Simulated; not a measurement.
# Ti2CN: random occupations of a lattice, part 3 of 3

This session takes Ti2CN and sets out to place the elements on a lattice in several ways and compare the relaxed cells.

DFT PBE, scalar-relativistic, plane waves, PAW. Earlier steps stand in the parts before.

### Step 8. More of the same log: elements placed on the rock salt lattice with unlike neighbours

The log, continued:

```text
basis re-selected at this cell: Δ(F+E_penalty+E_count) = +2.604e-2 eV, ΔP = -0.212 GPa vs the last step (what re-selecting the basis moved, of the pressure what is left beyond the Pulay correction that the steps carried, after the strain that the cell walked since its last selection, with what the two solves' SCF thresholds leave and, on support functions, any second-order correction that the steps lacked; it is no measure of the basis error at this ecutwfc). This SCF's stress stands 2.38e-1 GPa from its target on what of the cell is left free (relax.cell.stress_tol is 3.00e-1 GPa) and its largest allowed force component is 7.19e-3 eV/Å (relax.f_tol is 4.00e-2 eV/Å): within both
SCF converged after 6 iterations
Free energy (F): -22558.127193 eV
Harris-Foulkes:  -22558.127193 eV  (|F-HF|=7.28e-12)
Internal energy: -22558.084910 eV  (E = F + TS)
E sigma→0 (E₀):  -22558.106052 eV
Entropy (-TS):   -0.042283 eV (-2.643 meV/atom)
Fermi energy:    15.944801 eV
--- Per-component energies (eV) ---
  E_band       = -823.133529
  E_kinetic    = 3074.236407
  E_local      = -6276.805570  (includes V_loc(G=0)·N_el)
  E_nonlocal   = 331.066710
  E_hartree    = 2522.465900
  E_xc         = -1229.341211
  E_vxc        = -1542.772519  (∫ρ·V_xc dr)
  E_paw        = -9275.870850  (= ΣΔE_a)
  E_vpaw       = -1453.791724  (= ΣTr[D̂ρ^β])
  E_aug_tail   = 0.001278  (compensation charges beyond the density's cutoff)
  E_ewald      = -11703.837574
  E_smearing   = -0.042283  (= −TS)
  E_closure    = 0.000000  (closes the sum)
  Σ components = -22558.127193   (vs F -22558.127193, Δ=0.00e0)
--- Forces (eV/Å), atoms counted from 1 ---
  atom   1  C      0.00089538     0.00262691     0.00297864
  atom   2  C      0.00150251    -0.00000514    -0.00141110
  atom   3  C      0.00167298    -0.00122043    -0.00248794
  atom   4  C      0.00134895     0.00453323     0.00119683
  atom   5  N     -0.00337224    -0.00227074     0.00125702
  atom   6  N      0.00300093    -0.00284076    -0.00112597
  atom   7  N     -0.00269215    -0.00373581    -0.00144636
  atom   8  N     -0.00365547    -0.00284562     0.00362901
  atom   9  Ti     0.00482147     0.00133416     0.00249889
  atom  10  Ti    -0.00354981    -0.00649487     0.00312426
  atom  11  Ti     0.00127665     0.00650629    -0.00568101
  atom  12  Ti    -0.00081435     0.00234042     0.00502396
  atom  13  Ti    -0.00209610     0.00059042     0.00151995
  atom  14  Ti     0.00365460     0.00719495    -0.00324819
  atom  15  Ti     0.00008344    -0.00018036    -0.00067446
  atom  16  Ti    -0.00207677    -0.00553249    -0.00515245
  max |Σ_I F_I| component: 1.09e-6 eV/Å
--- Stress (GPa, compression-positive) ---
       -0.130881      -0.007991      -0.026928
       -0.007991      -0.168619      -0.005990
       -0.026928      -0.005990      -0.230310
  P = ⅓ Tr σ = -0.1766 GPa (-1.766 kbar)
--- Band table (eV; the first three rows and the last of 14) ---
  k-point 0: bands = ["-41.5111", "-41.4742", "-41.4742", "-41.4467", "-41.1417", "-41.1218", "-41.1218", "-41.0942", "-18.1041", "-18.1040", "-17.9786", "-17.9785", "-17.8836", "-17.8747", "-17.8747", "-17.7129", "-17.7128", "-17.6639", "-17.6519", "-17.6519", "-17.4793", "-17.4720", "-17.4719", "-17.4169", "-17.4169", "-17.3907", "-17.3907", "-17.3703", "-17.2551", "-17.2550", "-17.2330", "-17.2330", "-0.0630", "0.8067", "1.7347", "1.7348", "4.1638", "5.1734", "6.5115", "6.5118", "8.6948", "8.6948", "9.0011", "9.0011", "11.0067", "11.0073", "11.0495", "11.0503", "11.0996", "11.6200", "11.6200", "11.9169", "11.9170", "12.3759", "12.3765", "13.1741", "13.5108", "13.5169", "13.5171", "13.5459", "13.5464", "14.4557", "14.4563", "15.3758", "15.8082", "15.8774", "15.8853", "15.8861", "16.4635", "16.4640", "16.9682", "16.9800", "17.9583", "17.9934", "17.9940", "18.0246", "18.0521", "18.0708", "18.0710", "18.1565", "18.1567", "18.1990"]
  k-point 1: bands = ["-41.5004", "-41.4819", "-41.4673", "-41.4536", "-41.1383", "-41.1285", "-41.1149", "-41.1011", "-18.0499", "-18.0031", "-17.9810", "-17.8980", "-17.8529", "-17.8155", "-17.8058", "-17.7666", "-17.7217", "-17.6944", "-17.6882", "-17.6638", "-17.4860", "-17.4824", "-17.4660", "-17.4487", "-17.4328", "-17.4319", "-17.4226", "-17.3782", "-17.3196", "-17.3031", "-17.2531", "-17.2422", "0.3501", "1.0224", "1.2396", "1.4834", "4.5580", "5.4490", "5.5965", "6.0861", "9.4234", "9.5315", "9.7533", "10.2754", "10.6102", "10.8003", "10.8962", "11.0483", "11.4636", "11.7410", "11.8675", "11.8781", "11.9838", "12.2016", "12.3468", "12.5968", "12.6442", "12.7215", "12.9049", "13.0972", "13.4766", "13.8186", "13.8714", "14.4019", "15.2972", "15.4898", "15.8876", "16.4708", "16.4792", "17.0748", "17.1016", "17.2993", "17.3824", "17.5110", "17.5251", "18.1348", "18.2783", "18.2965", "18.3175", "18.4081", "18.5316", "18.6130"]
  k-point 2: bands = ["-41.5004", "-41.4819", "-41.4673", "-41.4536", "-41.1383", "-41.1285", "-41.1149", "-41.1011", "-18.0498", "-18.0030", "-17.9809", "-17.8979", "-17.8527", "-17.8153", "-17.8058", "-17.7668", "-17.7218", "-17.6944", "-17.6881", "-17.6638", "-17.4861", "-17.4825", "-17.4660", "-17.4487", "-17.4329", "-17.4320", "-17.4226", "-17.3783", "-17.3197", "-17.3031", "-17.2531", "-17.2422", "0.3501", "1.0224", "1.2396", "1.4834", "4.5580", "5.4490", "5.5963", "6.0861", "9.4237", "9.5316", "9.7536", "10.2762", "10.6105", "10.8007", "10.8964", "11.0487", "11.4636", "11.7415", "11.8675", "11.8789", "11.9831", "12.2021", "12.3452", "12.5958", "12.6443", "12.7215", "12.9049", "13.0961", "13.4775", "13.8177", "13.8702", "14.4020", "15.2979", "15.4902", "15.8887", "16.4697", "16.4790", "17.0752", "17.1028", "17.2995", "17.3837", "17.5116", "17.5248", "18.1346", "18.2774", "18.2966", "18.3163", "18.4080", "18.5309", "18.6125"]
  k-point 13: bands = ["-41.4957", "-41.4836", "-41.4674", "-41.4535", "-41.1431", "-41.1270", "-41.1152", "-41.1009", "-17.9952", "-17.9817", "-17.9336", "-17.8637", "-17.8278", "-17.7581", "-17.7565", "-17.7522", "-17.7431", "-17.6851", "-17.6833", "-17.6680", "-17.5320", "-17.5009", "-17.4963", "-17.4921", "-17.4711", "-17.4668", "-17.4555", "-17.4490", "-17.3149", "-17.2982", "-17.2640", "-17.2390", "0.7454", "0.8929", "1.1582", "1.3451", "4.7493", "5.2177", "5.5398", "5.9809", "10.0479", "10.2446", "10.2580", "10.4350", "10.5256", "10.7134", "11.0103", "11.0313", "11.2522", "11.6448", "11.6572", "11.8507", "11.9378", "12.2125", "12.2218", "12.2578", "12.4197", "12.4802", "12.7395", "13.0688", "13.1838", "13.2015", "13.2356", "13.9667", "15.5668", "16.2271", "16.2953", "16.6254", "16.7794", "17.0977", "17.3898", "17.6864", "17.6976", "17.7580", "17.8097", "17.8256", "17.8474", "17.8630", "18.1134", "18.1750", "18.3678", "18.5247"]
--- Relaxed structure (3 steps of the walk, 3 accepted, 1 SCFs on fresh bases) ---
  F+E_penalty+E_count = -22558.12719278 eV   max|allowed force component| = 7.195e-3 eV/Å   (the final SCF, on the basis selected at the relaxed cell)
  cell:  # Å, volume = 157.6917 Å³
    - [-4.285068781698843, 4.285442598423944, -0.0002895870187329269]
    - [-4.284797299736846, -1.810505673608209e-5, 4.293063070925811]
    - [0.00047248325118882554, 4.2856254946564, 4.293517449120264]
  atoms:
    - { symbol: C, position: [0.7510550860292384, 0.7502406761927852, 0.7488461275976517] }
    - { symbol: C, position: [0.25105040762566766, 0.7502785039733487, 0.7488996508655779] }
    - { symbol: C, position: [0.75104790005037, 0.25027916452205534, 0.24892321560847977] }
    - { symbol: C, position: [0.2510324245277994, 0.25026779944251454, 0.24884405841061902] }
    - { symbol: N, position: [0.751067374344255, 0.2501492172734736, 0.7489624640411289] }
    - { symbol: N, position: [0.7510916600500879, 0.7502498761573528, 0.2489297214831433] }
    - { symbol: N, position: [0.2510535020449146, 0.2501952510624176, 0.7489858294227874] }
    - { symbol: N, position: [0.25109216896177855, 0.7501222550328804, 0.2489516892941891] }
    - { symbol: Ti, position: [1.0011175365200609, 0.0003210452036975138, -0.0012162949903995256] }
    - { symbol: Ti, position: [0.501119782701247, 7.108299749591929e-5, 0.9990091121941206] }
    - { symbol: Ti, position: [0.0009536727898631081, 0.5003501776354087, -0.0010826128797087609] }
    - { symbol: Ti, position: [0.0010935159826873653, 1.0001914505948521, 0.49881948086810945] }
    - { symbol: Ti, position: [0.5010328767593859, 0.5002207699401502, 0.9989236145217447] }
    - { symbol: Ti, position: [0.5010107725538702, 1.000350431402072, 0.4988423091771396] }
    - { symbol: Ti, position: [0.0010421098843099719, 0.5002602433277457, 0.4988902409639312] }
    - { symbol: Ti, position: [0.5010419925744669, 0.5001361650417491, 0.499110949121484] }
```

It took 17 s on 4 threads of Intel Xeon 6975P-C (Granite Rapids), shared host; peak memory 0.76 GiB.

Relaxation path:

```
step  energy from step 1 (eV/cell)  largest force component (eV/Å)  pressure (GPa)  volume (Å³)
   1                        0.0000                          0.7736          -22.41       175.42
   2                       -1.4902                          0.4743            1.19       157.06
   3                       -1.5418                          0.0072            0.04       157.69
   4                       -1.5157                          0.0072           -0.18       157.69
```

Step 1 is the start. Step 4 repeats the geometry before on a plane-wave basis chosen anew for that cell, so the energy can jump there without any move; the table keeps such jumps.

| input's cell | before | after | change |
| --- | --- | --- | --- |
| a (Å) | 6.283 | 6.060 | -3.6 % |
| b (Å) | 6.283 | 6.065 | -3.5 % |
| c (Å) | 6.283 | 6.066 | -3.5 % |
| α (°) | 60.00 | 59.94 | -0.06° |
| β (°) | 60.00 | 60.03 | +0.03° |
| γ (°) | 60.00 | 60.04 | +0.04° |
| volume (Å³/atom) | 10.96 | 9.86 | -10.1 % |

The atom that moved most is Ti11, by 0.07 Å, apart from the change of the cell.

### Step 9. Single point of the final cell

input.yaml reads:

```yaml
crystal:
  lattice:
    - [-4.285069, 4.285443, -0.00029]
    - [-4.284797, -1.8e-05, 4.293063]
    - [0.000472, 4.285625, 4.293517]
  atoms:
    - { symbol: C, position: [0.751055086, 0.7502406762, 0.7488461276] }
    - { symbol: C, position: [0.2510504076, 0.750278504, 0.7488996509] }
    - { symbol: C, position: [0.7510479001, 0.2502791645, 0.2489232156] }
    - { symbol: C, position: [0.2510324245, 0.2502677994, 0.2488440584] }
    - { symbol: "N", position: [0.7510673743, 0.2501492173, 0.748962464] }
    - { symbol: "N", position: [0.7510916601, 0.7502498762, 0.2489297215] }
    - { symbol: "N", position: [0.251053502, 0.2501952511, 0.7489858294] }
    - { symbol: "N", position: [0.251092169, 0.750122255, 0.2489516893] }
    - { symbol: Ti, position: [0.0011175365, 0.0003210452, 0.998783705] }
    - { symbol: Ti, position: [0.5011197827, 7.1083e-05, 0.9990091122] }
    - { symbol: Ti, position: [0.0009536728, 0.5003501776, 0.9989173871] }
    - { symbol: Ti, position: [0.001093516, 0.0001914506, 0.4988194809] }
    - { symbol: Ti, position: [0.5010328768, 0.5002207699, 0.9989236145] }
    - { symbol: Ti, position: [0.5010107726, 0.0003504314, 0.4988423092] }
    - { symbol: Ti, position: [0.0010421099, 0.5002602433, 0.498890241] }
    - { symbol: Ti, position: [0.5010419926, 0.500136165, 0.4991109491] }
basis:
  ecutwfc: 420
kpoints:
  mp_grid: { grid: [7, 7, 7] }
hamiltonian:
  xc: pbe
scf:
  occupations: { method: gaussian, width: 0.1 }
  n_extra_bands: 8
output:
  forces: true
  stress: true
  eigenvalues: true
  populations: true
  dos:
    method: { smearing: { sigma: 0.1, scheme: gaussian } }
    projected: true
    de: 0.02
  write_density: true
  write_potential: true
  elf: true
  volumetric_format: npy
```

Command:

```bash
dft run input.yaml --threads 4 --pin off --max-ram 9216MiB --backend cpu --events-out ev --progress --plain --runs-dir out
```

The program printed, shortened:

```text
Warning: RAYON_NUM_THREADS=4 ignored (pool sized by the plan → 4); use --threads N
scf.n_extra_bands = 8 over 66 filled bands (N_el = 132.0): the run solves 74 bands
[...]
Pseudopotentials: kind: paw
Pseudopotential: C, paw, valence charge 4, recommended cutoff 420 eV (normal), C.paw
Pseudopotential: N, paw, valence charge 5, recommended cutoff 420 eV (normal), N.paw
Pseudopotential: Ti, paw, valence charge 12, recommended cutoff 420 eV (normal), Ti.paw
[...]
--- Löwdin populations: 16 sites ---
  site symbol       q [e]
     0      C      4.8362
     1      C      4.8362
     2      C      4.8362
     3      C      4.8362
     4      N      5.7669
     5      N      5.7669
     6      N      5.7669
     7      N      5.7669
     8     Ti     11.1136
     9     Ti     11.1137
    10     Ti     11.1710
    11     Ti     11.1710
    12     Ti     11.1710
    13     Ti     11.1710
    14     Ti     11.1137
    15     Ti     11.1137
  spilling = 0.003399 (of n_electrons = 132.000000)
```

It took 47 s on 4 threads of Intel Xeon 6975P-C (Granite Rapids), shared host; peak memory 1.6 GiB.

Per atom:

```
atom  Löwdin electrons
  C1              4.84
  C2              4.84
  C3              4.84
  C4              4.84
  N5              5.77
  N6              5.77
  N7              5.77
  N8              5.77
 Ti9             11.11
Ti10             11.11
Ti11             11.17
Ti12             11.17
Ti13             11.17
Ti14             11.17
Ti15             11.11
Ti16             11.11
```

The Löwdin counts miss 0.45 of the 132 electrons, which the atomic orbitals do not span, so they are no charges.

States per atom in windows of 1 eV from the Fermi level (dos.tsv, pdos.tsv; Gaussians of 0.1 eV), as far up as the solved bands hold all states:

```
from  to  total  Ti 3d   N 2p   C 2p  Ti 4s  Ti 3p
  -8  -7  0.011  0.003  0.004  0.001  0.001  0.000
  -7  -6  0.225  0.063  0.098  0.028  0.022  0.002
  -6  -5  0.564  0.138  0.278  0.081  0.035  0.009
  -5  -4  0.674  0.206  0.359  0.077  0.006  0.010
  -4  -3  0.946  0.388  0.178  0.345  0.006  0.009
  -3  -2  0.431  0.193  0.052  0.173  0.001  0.004
  -2  -1  0.169  0.079  0.024  0.062  0.000  0.001
  -1   0  0.211  0.147  0.020  0.039  0.000  0.001
```

The projections are the largest ones alone and need not add up to the total; deeper states lie under the table's range.

Density in a lattice plane of the grid's cell (edges 6.06 and 6.07 Å, at 0.250 of the third edge), which holds C and N.

Ten even steps from ' ' (0.17 e/Å³) to '@' (3.56 e/Å³):
```
                                                
      ........                ........          
    ..::==++==::            ..::==++==::        
    ..--**@@%%**::..        ..--**@@%%**::..    
      ::++@@@@@@**::          ::++@@@@@@++::    
      ..::**%%@@##--..        ..::**%%@@##--..  
          ::==++==::..            ::==++==::..  
            ....::..                ....::..    
                                                
                                                
                                                
      ........                ........          
    ..::----::..            ..::----::..        
    ..::--====--::..        ..::--====--::..    
      ..--======--..          ..--======--..    
        ::--====--::..        ..::--====--::..  
          ..::----::..            ..::----::..  
            ........                ........    
                                                
                                                
```
Columns run along the first of these edges and rows up along the second, over one cell in 24 and 20 even steps from the bottom left corner. Atoms in the plane (fractional): C at (0.75, 0.25), C at (0.25, 0.25), N at (0.75, 0.75), N at (0.25, 0.75).

ELF in the same plane.

Ten even steps from '0' (0.06) to '9' (0.81):
```
124554311000124554311000
147999852000147999852000
148999997300148999997310
148985589731148985589731
126994038962126993049962
113798448984113798548984
100379999985100379999984
100025899974100025899974
100001345542100001345542
122222211111122222211111
246776521000246776521000
258999874100258999874100
268998998411269998998411
258973379842258973379852
247982028974247982028974
224897337995224897337985
211489989996211489989996
200137999986200147999986
200013567764200012567764
111111122222111111122222
```
Columns run along the first of these edges and rows up along the second, over one cell in 24 and 20 even steps from the bottom left corner. Atoms in the plane (fractional): C at (0.75, 0.25), C at (0.25, 0.25), N at (0.75, 0.75), N at (0.25, 0.75).

Both are smooth fields of the valence electrons: close to the nuclei they are not physical.

The highest ELF values outside the cores: 0.82 in the shell around N, 0.7 Å from N; 0.80 beside C, off the lines to its neighbours, 0.8 Å from C; 0.80 in the shell around C, 0.8 Å from C.

In this step's main run the largest force is 0.01 eV/Å and the pressure -0.2 GPa.

Local order, counting as bonded all pairs within 1.2 times the summed covalent radii:

```
atom → neighbour  mean count  mean length (Å)  spread (Å)
          C → Ti        6.00             2.14        0.00
          N → Ti        6.00             2.14        0.00
          Ti → C        3.00             2.14        0.00
          Ti → N        3.00             2.14        0.00
         Ti → Ti       12.00             3.03        0.00
```

Coordination numbers: C 6-fold × 4; N 6-fold × 4; Ti 18-fold × 8.

```
formation energy from the elements (eV/atom) : -1.308
volume (Å³/atom)                             : 9.86
gap on the mesh (eV)                         : 0.00
mean shift from the ideal sites (Å)          : 0.00
```

### Step 10. Summary of results

The summary covers parts 1 to 3.

| quantity | value |
| --- | --- |
| elements placed on the rock salt lattice at random | formation energy from the elements -1.306 eV/atom; volume 9.88 Å³/atom; gap on the mesh 0.00 eV; mean shift from the ideal sites 0.01 Å |
| elements placed on the rock salt lattice with unlike neighbours | formation energy from the elements -1.308 eV/atom; volume 9.86 Å³/atom; gap on the mesh 0.00 eV; mean shift from the ideal sites 0.00 Å |
| step 5, run with occupations.method cold, occupations.width 0.05 (against step 4) | -0.1 meV/atom |

The occupations lie within 2.2 meV/atom, too close to rank in cells of this size. 
